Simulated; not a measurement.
A first try at the interaction energy of a dimer with the counterpoise correction of H₄SSi₂, SMILES [SiH2]1[SiH2]S1, using the program's Python interface.

Script `run_dimer.py`:
```python
'''Binding of a H4SSi2 dimer at a trial geometry.'''

import dft as az

FIRST = [
    ('Si', (-0.8773, -0.1618, -0.6504)),
    ('Si', (0.7797, 0.4797, 0.6464)),
    ('S', (0.4305, -1.5635, 0.0812)),
    ('H', (-2.1951, -0.3472, -0.0747)),
    ('H', (-0.796, -0.0367, -2.1592)),
    ('H', (0.5802, 0.6573, 2.1108)),
    ('H', (2.0783, 0.972, 0.0456)),
]
SECOND = [
    ('Si', (4.5742, 1.8771, -3.599)),
    ('Si', (4.1947, 2.9498, -1.7164)),
    ('S', (3.8233, 3.7857, -3.6604)),
    ('H', (5.9211, 1.8436, -4.1348)),
    ('H', (3.5912, 0.8584, -4.1419)),
    ('H', (5.2839, 3.6947, -1.0275)),
    ('H', (2.8904, 2.7585, -0.9735)),
]

def energy(atoms, ghosts=()):
    molecule = az.Crystal.molecule()
    for symbol, xyz in atoms:
        molecule = molecule.atom(symbol, xyz)
    calc = (
        molecule.calculation()
        .basis('def2-SVP')
        .functional('r2scan')
    )
    deck = calc.input()
    if ghosts:
        deck = deck.set(az.key.basis.gaussian.ghost_atoms, [{'symbol': s, 'position_ang': list(xyz)} for s, xyz in ghosts])
    return az.Session.from_dict(deck).plan().execute().report['free_energy_ev']

# ghost atoms carry the functions of the partner
both = energy(FIRST + SECOND)
alone = energy(FIRST) + energy(SECOND)
ghosted = energy(FIRST, SECOND) + energy(SECOND, FIRST)
print(f'dimer {both:.6f} eV')
print(f'interaction, uncorrected   {(both - alone):8.3f} eV')
print(f'interaction, counterpoise  {(both - ghosted):8.3f} eV')
print(f'basis-set superposition    {(alone - ghosted):8.3f} eV')
```

Output of `python run_dimer.py`:
```text
Traceback (most recent call last):
  File "run_dimer.py", line 39, in <module>
    both = energy(FIRST + SECOND)
  File "run_dimer.py", line 30, in energy
    .basis('def2-SVP')
     ~~~~~^^^^^^^^^^^^
  ...
dft.errors.InputError: .basis: cutoff (an energy: a number in eV, or e.g. 30 * az.Ry) is a number, got 'def2-SVP'
```
(Library frames cut from the traceback.)

What is wrong, and how is it mended?

The fault: the basis name must go under gaussian=. The correction:

```diff
--- before
+++ after
@@ -29,3 +29,3 @@
         molecule.calculation()
-        .basis('def2-SVP')
+        .basis(gaussian='def2-SVP')
         .functional('r2scan')
```

After the fix:

Output of `python run_dimer.py`:
```text
dimer -53290.974130 eV
interaction, uncorrected      0.017 eV
interaction, counterpoise     0.025 eV
basis-set superposition       0.008 eV
```

Total energies depend on the basis set; only differences at equal settings carry meaning. The dimer is a generated trial pose of unrelaxed monomers, not a minimum, so the figure is no binding energy, and the basis set is small. This level lacks the dispersion part of the attraction (electrostatics and induction are there), which can decide the sign where the interaction is weak. Finished in 39 s on 1 thread of Arm Neoverse V2, on a shared host, peak memory 0.29 GiB.

(Lines on the test bed's own set-up are left out of the output.)
